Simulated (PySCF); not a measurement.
# C₂H₃BBrFO₂: core binding energies at several levels of theory, part 2 of 4

PySCF 2.14.0. Atoms count from 0. The steps go on from the part before.

### 5 Core-electron binding energies: PBE0, X2C

The job: settings as JSON, then the geometry in Å.

```
{"job": {"kind": "xps", "xc": "PBE0"}, "charge": 0, "multiplicity": 1}
F     -1.121395    -1.273447     1.058115
C     -0.724847    -0.677260    -0.099328
C     -0.590280     0.837203     0.103734
O      0.802908     1.066950     0.227636
B      1.424311    -0.089107    -0.107030
Br     3.310179    -0.284405    -0.177611
O      0.561519    -1.108937    -0.414182
H     -1.427472    -0.983976    -0.890234
H     -1.114801     1.146476     1.019266
H     -0.983784     1.409340    -0.751242
```

Method: delta-SCF UKS PBE0, pcX-2 on the ionised atom, pcseg-1 elsewhere, spin-free X2C.

Log:

```text
ground state, core basis on atom 0 (F), 157 functions
  cycle   1  E = -2951.35802879  |g| = 8.51e-01
  cycle   2  E = -2951.21504737  |g| = 1.26e+00
  cycle   3  E = -2951.48619244  |g| = 6.01e-02
  cycle   4  E = -2951.48661664  |g| = 4.04e-02
  cycle   5  E = -2951.48692067  |g| = 1.07e-02
  cycle   6  E = -2951.48694301  |g| = 2.92e-03
  cycle   7  E = -2951.48694361  |g| = 4.42e-04
  E(ground) = -2951.48979495 Eh
hole in F 1s of atom 0
  cycle   1  E = -2925.14471971  |g| = 2.60e+00
  cycle   2  E = -2925.07707275  |g| = 2.11e+00
  cycle   3  E = -2925.98085935  |g| = 4.25e-01
  cycle   4  E = -2926.00878561  |g| = 3.12e-01
  cycle   5  E = -2926.04501836  |g| = 4.63e-02
  cycle   6  E = -2926.04574882  |g| = 1.75e-02
  cycle   7  E = -2926.04587624  |g| = 4.65e-03
  cycle   8  E = -2926.04588408  |g| = 1.63e-03
  cycle   9  E = -2926.04588765  |g| = 4.23e-04
  E(ion) = -2926.04878091 Eh   <S^2> = 0.7556   hole on atom = 1.000   binding energy = 692.285 eV
ground state, core basis on atom 1 (C), 157 functions
  cycle   1  E = -2951.44319697  |g| = 9.60e-02
  cycle   2  E = -2951.44213491  |g| = 1.12e-01
  cycle   3  E = -2951.44411485  |g| = 1.53e-02
  cycle   4  E = -2951.44414958  |g| = 4.90e-03
  cycle   5  E = -2951.44415352  |g| = 6.10e-04
  cycle   6  E = -2951.44415211  |g| = 1.60e-04
  E(ground) = -2951.44705658 Eh
hole in C 1s of atom 1
  cycle   1  E = -2940.06567732  |g| = 1.51e+00
  cycle   2  E = -2934.33685884  |g| = 3.37e+00
  cycle   3  E = -2940.34228751  |g| = 7.35e-01
  cycle   4  E = -2940.54843399  |g| = 4.19e-01
  cycle   5  E = -2940.60149936  |g| = 1.29e-01
  cycle   6  E = -2940.60728739  |g| = 3.48e-02
  cycle   7  E = -2940.60772910  |g| = 1.44e-02
  cycle   8  E = -2940.60781522  |g| = 4.32e-03
  cycle   9  E = -2940.60782406  |g| = 1.96e-03
  cycle  10  E = -2940.60782750  |g| = 8.45e-04
  cycle  11  E = -2940.60782763  |g| = 5.43e-04
  cycle  12  E = -2940.60782850  |g| = 1.58e-04
  E(ion) = -2940.61074351 Eh   <S^2> = 0.7662   hole on atom = 1.000   binding energy = 294.871 eV
ground state, core basis on atom 2 (C), 157 functions
  cycle   1  E = -2951.43987932  |g| = 6.13e-02
  cycle   2  E = -2951.43987468  |g| = 2.35e-02
  cycle   3  E = -2951.43991716  |g| = 1.86e-02
  cycle   4  E = -2951.43998274  |g| = 2.94e-03
  cycle   5  E = -2951.43998559  |g| = 4.16e-04
  E(ground) = -2951.44279080 Eh
hole in C 1s of atom 2
  cycle   1  E = -2940.13251084  |g| = 1.51e+00
  cycle   2  E = -2937.96148915  |g| = 2.41e+00
  cycle   3  E = -2940.46518713  |g| = 6.70e-01
  cycle   4  E = -2940.63233259  |g| = 3.61e-01
  cycle   5  E = -2940.67626535  |g| = 1.01e-01
  cycle   6  E = -2940.67990590  |g| = 3.15e-02
  cycle   7  E = -2940.68027249  |g| = 1.18e-02
  cycle   8  E = -2940.68032934  |g| = 3.02e-03
  cycle   9  E = -2940.68033439  |g| = 1.49e-03
  cycle  10  E = -2940.68033937  |g| = 6.05e-04
  cycle  11  E = -2940.68033728  |g| = 2.97e-04
  E(ion) = -2940.68311035 Eh   <S^2> = 0.7651   hole on atom = 1.000   binding energy = 292.786 eV
ground state, core basis on atom 3 (O), 157 functions
  cycle   1  E = -2951.46558636  |g| = 9.24e-02
  cycle   2  E = -2951.46536906  |g| = 4.81e-02
  cycle   3  E = -2951.46543143  |g| = 4.48e-02
  cycle   4  E = -2951.46576626  |g| = 4.11e-03
  cycle   5  E = -2951.46576828  |g| = 6.56e-04
  cycle   6  E = -2951.46576853  |g| = 1.96e-04
  E(ground) = -2951.46844906 Eh
hole in O 1s of atom 3
  cycle   1  E = -2930.84465289  |g| = 2.24e+00
  cycle   2  E = -2930.46680220  |g| = 2.14e+00
  cycle   3  E = -2931.60713139  |g| = 3.86e-01
  cycle   4  E = -2931.63977106  |g| = 2.34e-01
  cycle   5  E = -2931.66376794  |g| = 4.30e-02
  cycle   6  E = -2931.66427997  |g| = 1.70e-02
  cycle   7  E = -2931.66440814  |g| = 3.01e-03
  cycle   8  E = -2931.66441517  |g| = 1.25e-03
  cycle   9  E = -2931.66441597  |g| = 5.11e-04
  cycle  10  E = -2931.66441506  |g| = 2.18e-04
  E(ion) = -2931.66705308 Eh   <S^2> = 0.7582   hole on atom = 1.000   binding energy = 538.823 eV
ground state, core basis on atom 4 (B), 157 functions
  cycle   1  E = -2951.43699498  |g| = 7.31e-02
  cycle   2  E = -2951.43619409  |g| = 8.85e-02
  cycle   3  E = -2951.43758788  |g| = 1.54e-02
  cycle   4  E = -2951.43761943  |g| = 7.24e-03
  cycle   5  E = -2951.43763051  |g| = 7.46e-04
  cycle   6  E = -2951.43763193  |g| = 2.04e-04
  E(ground) = -2951.44042388 Eh
hole in B 1s of atom 4
  cycle   1  E = -2943.73954273  |g| = 1.19e+00
  cycle   2  E = -2942.78140381  |g| = 1.75e+00
  cycle   3  E = -2944.07457296  |g| = 3.57e-01
  cycle   4  E = -2944.13899083  |g| = 1.35e-01
  cycle   5  E = -2944.14758092  |g| = 6.69e-02
  cycle   6  E = -2944.14923817  |g| = 1.08e-02
  cycle   7  E = -2944.14928788  |g| = 5.81e-03
  cycle   8  E = -2944.14930171  |g| = 2.75e-03
  cycle   9  E = -2944.14930879  |g| = 1.14e-03
  cycle  10  E = -2944.14931032  |g| = 4.79e-04
  E(ion) = -2944.15214290 Eh   <S^2> = 0.7701   hole on atom = 1.000   binding energy = 198.324 eV
ground state, core basis on atom 6 (O), 157 functions
  cycle   1  E = -2951.46540603  |g| = 9.21e-02
  cycle   2  E = -2951.46520225  |g| = 4.54e-02
  cycle   3  E = -2951.46517788  |g| = 4.69e-02
  cycle   4  E = -2951.46555551  |g| = 2.91e-03
  cycle   5  E = -2951.46555920  |g| = 6.13e-04
  cycle   6  E = -2951.46556104  |g| = 1.63e-04
  E(ground) = -2951.46834000 Eh
hole in O 1s of atom 6
  cycle   1  E = -2930.84144146  |g| = 2.24e+00
  cycle   2  E = -2930.42538078  |g| = 2.17e+00
  cycle   3  E = -2931.58573968  |g| = 4.47e-01
  cycle   4  E = -2931.62584599  |g| = 2.98e-01
  cycle   5  E = -2931.65899441  |g| = 4.37e-02
  cycle   6  E = -2931.65952113  |g| = 1.93e-02
  cycle   7  E = -2931.65968815  |g| = 3.54e-03
  cycle   8  E = -2931.65969209  |g| = 1.55e-03
  cycle   9  E = -2931.65969337  |g| = 5.56e-04
  cycle  10  E = -2931.65969337  |g| = 2.08e-04
  E(ion) = -2931.66252694 Eh   <S^2> = 0.7581   hole on atom = 1.000   binding energy = 538.944 eV
```

Wall time 61 s (1 thread of Arm Neoverse V1, shared host); peak memory 0.65 GiB.

The holes in one table. −ε is the ground-state orbital energy:

| hole | stands for | environment | ΔSCF (eV) | −ε (eV) | ⟨S²⟩ |
| --- | --- | --- | --- | --- | --- |
| F1s on F0 | F0 | fluorine on an sp3 carbon | 692.29 | 675.0 | 0.756 |
| C1s on C1 | C1 | sp3 CH bonded to F and O | 294.87 | 282.7 | 0.766 |
| C1s on C2 | C2 | sp3 CH2 bonded to O | 292.79 | 280.7 | 0.765 |
| O1s on O3 | O3 | oxygen bonded to C, B, in a 5-membered ring | 538.82 | 524.3 | 0.758 |
| B1s on B4 | B4 | boron bonded to Br, 2 O, in a 5-membered ring | 198.32 | 187.4 | 0.770 |
| O1s on O6 | O6 | oxygen bonded to C, B, in a 5-membered ring | 538.94 | 524.4 | 0.758 |

### 6 Core holes by ΔSCF: PBE, X2C

Settings changed since step 5:

```diff
@@ -1,2 +1,2 @@
-{"job": {"kind": "xps", "xc": "PBE0"}, "charge": 0, "multiplicity": 1}
+{"job": {"kind": "xps", "xc": "PBE"}, "charge": 0, "multiplicity": 1}
 F     -1.121395    -1.273447     1.058115
```

With the program's defaults for keys left out, this is: delta-SCF UKS PBE, pcX-2 on the ionised atom, pcseg-1 elsewhere, spin-free X2C.

Log:

```text
ground state, core basis on atom 0 (F), 157 functions
  cycle   1  E = -2951.25732469  |g| = 9.09e-01
  cycle   2  E = -2950.83596371  |g| = 1.79e+00
  cycle   3  E = -2951.39749175  |g| = 1.26e-01
  cycle   4  E = -2951.39979753  |g| = 8.37e-02
  cycle   5  E = -2951.40100948  |g| = 2.61e-02
  cycle   6  E = -2951.40113589  |g| = 7.35e-03
  cycle   7  E = -2951.40114601  |g| = 1.98e-03
  cycle   8  E = -2951.40115328  |g| = 5.83e-04
  cycle   9  E = -2951.40115611  |g| = 2.03e-04
  E(ground) = -2951.40511188 Eh
hole in F 1s of atom 0
  cycle   1  E = -2925.06663439  |g| = 2.61e+00
  cycle   2  E = -2922.78800224  |g| = 2.82e+00
  cycle   3  E = -2925.16514366  |g| = 1.20e+00
  cycle   4  E = -2925.92357024  |g| = 3.89e-01
  cycle   5  E = -2925.93409863  |g| = 3.16e-01
  cycle   6  E = -2925.96763753  |g| = 1.09e-01
  cycle   7  E = -2925.97200651  |g| = 1.72e-02
  cycle   8  E = -2925.97212245  |g| = 6.98e-03
  cycle   9  E = -2925.97215029  |g| = 2.07e-03
  cycle  10  E = -2925.97215196  |g| = 8.46e-04
  cycle  11  E = -2925.97215266  |g| = 1.95e-04
  E(ion) = -2925.97617899 Eh   <S^2> = 0.7546   hole on atom = 1.000   binding energy = 691.957 eV
ground state, core basis on atom 1 (C), 157 functions
  cycle   1  E = -2951.35691354  |g| = 1.05e-01
  cycle   2  E = -2951.35419203  |g| = 1.50e-01
  cycle   3  E = -2951.35773684  |g| = 2.99e-02
  cycle   4  E = -2951.35785670  |g| = 1.23e-02
  cycle   5  E = -2951.35788599  |g| = 1.88e-03
  cycle   6  E = -2951.35788629  |g| = 5.45e-04
  cycle   7  E = -2951.35788495  |g| = 1.35e-04
  E(ground) = -2951.36192855 Eh
hole in C 1s of atom 1
  cycle   1  E = -2940.00024346  |g| = 1.52e+00
  cycle   2  E = -2932.08338618  |g| = 3.65e+00
  cycle   3  E = -2939.90967632  |g| = 1.15e+00
  cycle   4  E = -2940.38182882  |g| = 6.64e-01
  cycle   5  E = -2940.51700775  |g| = 2.54e-01
  cycle   6  E = -2940.53736998  |g| = 1.38e-01
  cycle   7  E = -2940.54493093  |g| = 3.34e-02
  cycle   8  E = -2940.54525949  |g| = 1.15e-02
  cycle   9  E = -2940.54532398  |g| = 3.78e-03
  cycle  10  E = -2940.54533024  |g| = 1.88e-03
  cycle  11  E = -2940.54533162  |g| = 4.27e-04
  E(ion) = -2940.54938769 Eh   <S^2> = 0.7628   hole on atom = 1.000   binding energy = 294.224 eV
ground state, core basis on atom 2 (C), 157 functions
  cycle   1  E = -2951.35383439  |g| = 7.62e-02
  cycle   2  E = -2951.35365420  |g| = 4.08e-02
  cycle   3  E = -2951.35368883  |g| = 3.94e-02
  cycle   4  E = -2951.35397463  |g| = 7.64e-03
  cycle   5  E = -2951.35398627  |g| = 1.29e-03
  cycle   6  E = -2951.35398645  |g| = 5.05e-04
  cycle   7  E = -2951.35398804  |g| = 5.49e-05
  E(ground) = -2951.35791474 Eh
hole in C 1s of atom 2
  cycle   1  E = -2940.06385150  |g| = 1.52e+00
  cycle   2  E = -2935.06223895  |g| = 3.21e+00
  cycle   3  E = -2940.14172014  |g| = 9.79e-01
  cycle   4  E = -2940.45785435  |g| = 6.49e-01
  cycle   5  E = -2940.58924707  |g| = 2.29e-01
  cycle   6  E = -2940.60994921  |g| = 9.76e-02
  cycle   7  E = -2940.61371402  |g| = 3.28e-02
  cycle   8  E = -2940.61409465  |g| = 9.54e-03
  cycle   9  E = -2940.61413454  |g| = 2.78e-03
  cycle  10  E = -2940.61413667  |g| = 9.86e-04
  cycle  11  E = -2940.61413696  |g| = 4.07e-04
  E(ion) = -2940.61801140 Eh   <S^2> = 0.7623   hole on atom = 1.000   binding energy = 292.248 eV
ground state, core basis on atom 3 (O), 157 functions
  cycle   1  E = -2951.37923943  |g| = 1.16e-01
  cycle   2  E = -2951.37824598  |g| = 8.48e-02
  cycle   3  E = -2951.37813956  |g| = 8.89e-02
  cycle   4  E = -2951.37947897  |g| = 1.14e-02
  cycle   5  E = -2951.37950498  |g| = 1.56e-03
  cycle   6  E = -2951.37950282  |g| = 6.11e-04
  cycle   7  E = -2951.37950193  |g| = 9.91e-05
  E(ground) = -2951.38326868 Eh
hole in O 1s of atom 3
  cycle   1  E = -2930.76981664  |g| = 2.25e+00
  cycle   2  E = -2928.68567698  |g| = 2.93e+00
  cycle   3  E = -2931.24117665  |g| = 8.13e-01
  cycle   4  E = -2931.45390695  |g| = 5.56e-01
  cycle   5  E = -2931.57900135  |g| = 1.81e-01
  cycle   6  E = -2931.58945370  |g| = 7.71e-02
  cycle   7  E = -2931.59151455  |g| = 2.43e-02
  cycle   8  E = -2931.59178461  |g| = 7.58e-03
  cycle   9  E = -2931.59180654  |g| = 1.89e-03
  cycle  10  E = -2931.59180724  |g| = 8.41e-04
  cycle  11  E = -2931.59180685  |g| = 2.12e-04
  E(ion) = -2931.59550858 Eh   <S^2> = 0.7566   hole on atom = 1.000   binding energy = 538.452 eV
ground state, core basis on atom 4 (B), 157 functions
  cycle   1  E = -2951.35095759  |g| = 8.19e-02
  cycle   2  E = -2951.34867163  |g| = 1.25e-01
  cycle   3  E = -2951.35149043  |g| = 2.98e-02
  cycle   4  E = -2951.35159671  |g| = 1.80e-02
  cycle   5  E = -2951.35166532  |g| = 1.93e-03
  cycle   6  E = -2951.35166391  |g| = 6.18e-04
  cycle   7  E = -2951.35166594  |g| = 1.05e-04
  E(ground) = -2951.35556675 Eh
hole in B 1s of atom 4
  cycle   1  E = -2943.67384077  |g| = 1.20e+00
  cycle   2  E = -2941.42850029  |g| = 2.41e+00
  cycle   3  E = -2943.95555875  |g| = 5.43e-01
  cycle   4  E = -2944.01883579  |g| = 4.34e-01
  cycle   5  E = -2944.08145930  |g| = 1.52e-01
  cycle   6  E = -2944.08992689  |g| = 4.57e-02
  cycle   7  E = -2944.09056660  |g| = 2.41e-02
  cycle   8  E = -2944.09077586  |g| = 8.50e-03
  cycle   9  E = -2944.09080139  |g| = 3.28e-03
  cycle  10  E = -2944.09080461  |g| = 3.54e-04
  E(ion) = -2944.09476021 Eh   <S^2> = 0.7682   hole on atom = 1.000   binding energy = 197.577 eV
ground state, core basis on atom 6 (O), 157 functions
  cycle   1  E = -2951.37892037  |g| = 1.16e-01
  cycle   2  E = -2951.37796298  |g| = 8.14e-02
  cycle   3  E = -2951.37758306  |g| = 9.39e-02
  cycle   4  E = -2951.37914274  |g| = 8.39e-03
  cycle   5  E = -2951.37915354  |g| = 1.75e-03
  cycle   6  E = -2951.37915538  |g| = 5.24e-04
  cycle   7  E = -2951.37915614  |g| = 1.11e-04
  E(ground) = -2951.38304545 Eh
hole in O 1s of atom 6
  cycle   1  E = -2930.76730596  |g| = 2.25e+00
  cycle   2  E = -2929.43363202  |g| = 2.74e+00
  cycle   3  E = -2931.33600012  |g| = 7.65e-01
  cycle   4  E = -2931.44265602  |g| = 6.11e-01
  cycle   5  E = -2931.58329226  |g| = 1.13e-01
  cycle   6  E = -2931.58582045  |g| = 7.23e-02
  cycle   7  E = -2931.58818610  |g| = 1.27e-02
  cycle   8  E = -2931.58823891  |g| = 5.79e-03
  cycle   9  E = -2931.58825423  |g| = 1.32e-03
  cycle  10  E = -2931.58825780  |g| = 3.61e-04
  E(ion) = -2931.59222401 Eh   <S^2> = 0.7566   hole on atom = 1.000   binding energy = 538.536 eV
```

Wall time 26 s (1 thread of Arm Neoverse V1, shared host); peak memory 0.55 GiB.

Binding energies by hole, beside the orbital energy of the ground state; the difference holds orbital relaxation and, for a density functional, its self-interaction error:

| hole | stands for | environment | ΔSCF (eV) | −ε (eV) | ⟨S²⟩ |
| --- | --- | --- | --- | --- | --- |
| F1s on F0 | F0 | fluorine on an sp3 carbon | 691.96 | 661.0 | 0.755 |
| C1s on C1 | C1 | sp3 CH bonded to F and O | 294.22 | 273.2 | 0.763 |
| C1s on C2 | C2 | sp3 CH2 bonded to O | 292.25 | 271.3 | 0.762 |
| O1s on O3 | O3 | oxygen bonded to C, B, in a 5-membered ring | 538.45 | 511.8 | 0.757 |
| B1s on B4 | B4 | boron bonded to Br, 2 O, in a 5-membered ring | 197.58 | 179.6 | 0.768 |
| O1s on O6 | O6 | oxygen bonded to C, B, in a 5-membered ring | 538.54 | 511.9 | 0.757 |

[end of part 2 of 4]
